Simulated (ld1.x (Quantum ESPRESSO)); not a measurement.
# Zr: generating and testing a TM potential

Do these settings give a usable potential? It is generated, then checked for transferability, scattering, ghosts and hardness.

Method: ld1.x (Quantum ESPRESSO) 7.5, LDA (PW92), scalar-relativistic.

**1. The atom and the settings**

Typed settings, in words:

- element: zirconium (Zr, Z = 40)
- type: norm-conserving Troullier–Martins (Kleinman–Bylander form)
- frozen core: [Kr]
- valence charge: 4
- reference configuration: 4d2 5s1 5p0 (charge +1)
- partial waves: 5s (bound): rc 2.35 bohr; 5p (bound, empty): rc 3.10 bohr; 4d (bound): rc 1.95 bohr
- local potential: the d channel
- core correction: not asked for

**2. Generation**

Input file Zr.in:

```
 &input
   title='Zr', zed=40., rel=1, dft='PW', iswitch=3,
   config='[Kr] 4d2 5s1 5p0',
   nld=3, rlderiv=3.35, eminld=-3.0, emaxld=5.0, deld=0.02
 /
 &inputp
   pseudotype=2, tm=.true., lloc=2,
   nlcc=.false.,
   file_pseudopw='Zr.UPF', file_wfcaegen='ae.wfc', file_wfcncgen='nc.wfc', file_beta='beta', file_chi='chi'
 /
3
5S  1  0   1.00   0.00  2.35  2.35  0.0
5P  2  1   0.00   0.00  3.10  3.10  0.0
4D  3  2   2.00   0.00  1.95  1.95  0.0
 &test
   configts(1)='4d2 5s1 5p0'
 /
```

Command:

```sh
$ ld1.x < Zr.in > Zr.out
```

What the program wrote to Zr.out (without the banner and most projector matrices):

```text
     Program LD1 v.7.5
     --------------------------- All-electron run ----------------------------

     Zr
     scalar relativistic calculation

     atomic number is 40.00
     dft =PW   lsd =0 sic =0 latt =0  beta=0.20 tr2=1.0E-14
     Exchange-correlation= PW
                           (   1   4   0   0   0   0   0)
     mesh =1225 r(mesh) = 100.59681 a.u. xmin = -7.00 dx = 0.01250
     1 Ry =  13.60569312 eV, c = 137.03599908

     n l     nl                  e(Ry)          e(Ha)          e(eV)
     1 0     1S 1( 2.00)     -1308.7122      -654.3561    -17805.9363
     2 0     2S 1( 2.00)      -181.8031       -90.9015     -2473.5568
     2 1     2P 1( 6.00)      -162.3081       -81.1541     -2208.3148
     3 0     3S 1( 2.00)       -30.1642       -15.0821      -410.4044
     3 1     3P 1( 6.00)       -23.8140       -11.9070      -324.0060
     4 0     4S 1( 2.00)        -4.5036        -2.2518       -61.2739
     4 1     4P 1( 6.00)        -2.8853        -1.4426       -39.2558
     3 2     3D 1(10.00)       -13.3553        -6.6777      -181.7083
     4 2     4D 1( 2.00)        -0.7486        -0.3743       -10.1854
     5 0     5S 1( 1.00)        -0.7509        -0.3754       -10.2164
     5 1     5P 1( 0.00)        -0.4729        -0.2365        -6.4344

     final scf error:  2.5E-15 reached in  34 iterations

     Etot =   -7188.655016 Ry,   -3594.327508 Ha,  -97806.634112 eV

     Ekin =    7389.295157 Ry,    3694.647579 Ha,  100536.482307 eV
     Encl =  -17298.341143 Ry,   -8649.170572 Ha, -235355.921134 eV
     Eh   =    2939.877153 Ry,    1469.938577 Ha,   39999.066370 eV
     Exc  =    -219.486183 Ry,    -109.743092 Ha,   -2986.261654 eV

     normalization and overlap integrals

     s(1S/1S) =  1.000000  <r> =   0.0371  <r2> =    0.0019  r(max) =   0.0241
     s(2S/2S) =  1.000000  <r> =   0.1628  <r2> =    0.0312  r(max) =   0.1368
     s(2P/2P) =  1.000000  <r> =   0.1418  <r2> =    0.0246  r(max) =   0.1093
     s(3S/3S) =  1.000000  <r> =   0.4594  <r2> =    0.2420  r(max) =   0.4111
     s(3P/3P) =  1.000000  <r> =   0.4628  <r2> =    0.2497  r(max) =   0.4010
     s(4S/4S) =  1.000000  <r> =   1.2115  <r2> =    1.6666  r(max) =   1.0764
     s(4P/4P) =  1.000000  <r> =   1.3673  <r2> =    2.1480  r(max) =   1.1748
     s(3D/3D) =  1.000000  <r> =   0.4528  <r2> =    0.2481  r(max) =   0.3451
     s(4D/4D) =  1.000000  <r> =   2.1413  <r2> =    5.5655  r(max) =   1.5859
     s(5S/5S) =  1.000000  <r> =   3.3924  <r2> =   12.9787  r(max) =   2.9628
     s(5P/5P) =  1.000000  <r> =   4.2123  <r2> =   20.0631  r(max) =   3.6642

     ------------------------ End of All-electron run ------------------------

     --------------------- Generating NC pseudopotential ---------------------

      Generating local pot.: lloc=2, matching radius rcloc =   1.9500

      Wfc   5S  rcut= 2.366  Using Troullier-Martins method

      Wfc   5P  rcut= 3.115  Using Troullier-Martins method

     ------------------- End of pseudopotential generation -------------------

     [... the all-electron block is printed once more ...]


     Computing logarithmic derivative in   3.33639
     Computing logarithmic derivative in   3.33639
     Computing the partial wave expansion
     R is outside the sphere for l=    0 j= 0.00
     R is outside the sphere for l=    1 j= 0.00
       no projector for channel:   2

     ---------------------- Testing the pseudopotential ----------------------

     Zr
     scalar relativistic calculation

     atomic number is 40.00   valence charge is  4.00
     dft =PW   lsd =0 sic =0 latt =0  beta=0.20 tr2=1.0E-14
     mesh =1225 r(mesh) = 100.59681 xmin = -7.00 dx = 0.01250

     n l     nl             e AE (Ry)        e PS (Ry)    De AE-PS (Ry)
     3 2     4D   1( 2.00)       -0.74861       -0.74861       -0.00000
     1 0     5S   1( 1.00)       -0.75089       -0.75089       -0.00000
     2 1     5P   1( 0.00)       -0.47292       -0.47292       -0.00000

     eps = 7.0E-16  iter =  9

     Etot =   -7188.655016 Ry,   -3594.327508 Ha,  -97806.634112 eV
     Etotps =    -5.053811 Ry,      -2.526905 Ha,     -68.760600 eV

     Ekin =       6.037242 Ry,       3.018621 Ha,      82.140856 eV
     Encl =     -13.515789 Ry,      -6.757894 Ha,    -183.891675 eV
     Ehrt =       3.190846 Ry,       1.595423 Ha,      43.413668 eV
     Ecxc =      -1.274120 Ry,      -0.637060 Ha,     -17.335289 eV
     Epseu=       0.508011 Ry,       0.254005 Ha,       6.911840 eV

     ---------------------- End of pseudopotential test ----------------------
```

Run time: 3.4 s. Hardware: 1 thread of AMD EPYC 9R14, shared host. (Generation and the later configuration tests together.)

Partial waves on a coarse radial grid (AE all-electron, PS pseudo):

| r (bohr) | 4d AE | 4d PS | 5s AE | 5s PS |
| --- | --- | --- | --- | --- |
| 0.155 | -0.2025 | 0.0048 | -0.0731 | 0.0421 |
| 0.310 | -0.3124 | 0.0358 | 0.1830 | 0.0812 |
| 0.465 | -0.1689 | 0.1084 | 0.0960 | 0.1148 |
| 0.620 | 0.0596 | 0.2203 | -0.1141 | 0.1410 |
| 0.775 | 0.2772 | 0.3532 | -0.2631 | 0.1597 |
| 0.930 | 0.4499 | 0.4820 | -0.3087 | 0.1723 |
| 1.085 | 0.5722 | 0.5861 | -0.2686 | 0.1823 |
| 1.240 | 0.6499 | 0.6566 | -0.1742 | 0.1937 |
| 1.395 | 0.6922 | 0.6953 | -0.0532 | 0.2111 |
| 1.550 | 0.7080 | 0.7089 | 0.0743 | 0.2388 |
| 1.705 | 0.7047 | 0.7048 | 0.1959 | 0.2804 |
| 1.860 | 0.6882 | 0.6882 | 0.3044 | 0.3368 |
| 2.015 | 0.6628 | 0.6628 | 0.3966 | 0.4041 |
| 2.170 | 0.6319 | 0.6319 | 0.4715 | 0.4721 |
| 2.325 | 0.5975 | 0.5975 | 0.5296 | 0.5296 |
| 2.480 | 0.5616 | 0.5616 | 0.5723 | 0.5723 |
| 2.635 | 0.5251 | 0.5251 | 0.6010 | 0.6010 |
| 2.790 | 0.4889 | 0.4889 | 0.6177 | 0.6177 |
| 2.945 | 0.4536 | 0.4536 | 0.6241 | 0.6241 |
| 3.100 | 0.4195 | 0.4195 | 0.6219 | 0.6219 |
| 3.255 | 0.3869 | 0.3869 | 0.6126 | 0.6126 |
| 3.410 | 0.3560 | 0.3560 | 0.5975 | 0.5975 |
| 3.565 | 0.3268 | 0.3268 | 0.5780 | 0.5780 |
| 3.720 | 0.2993 | 0.2993 | 0.5551 | 0.5551 |
| 3.875 | 0.2736 | 0.2736 | 0.5296 | 0.5296 |
| 4.030 | 0.2497 | 0.2497 | 0.5025 | 0.5025 |

(Part 1 of 2 ends here.)
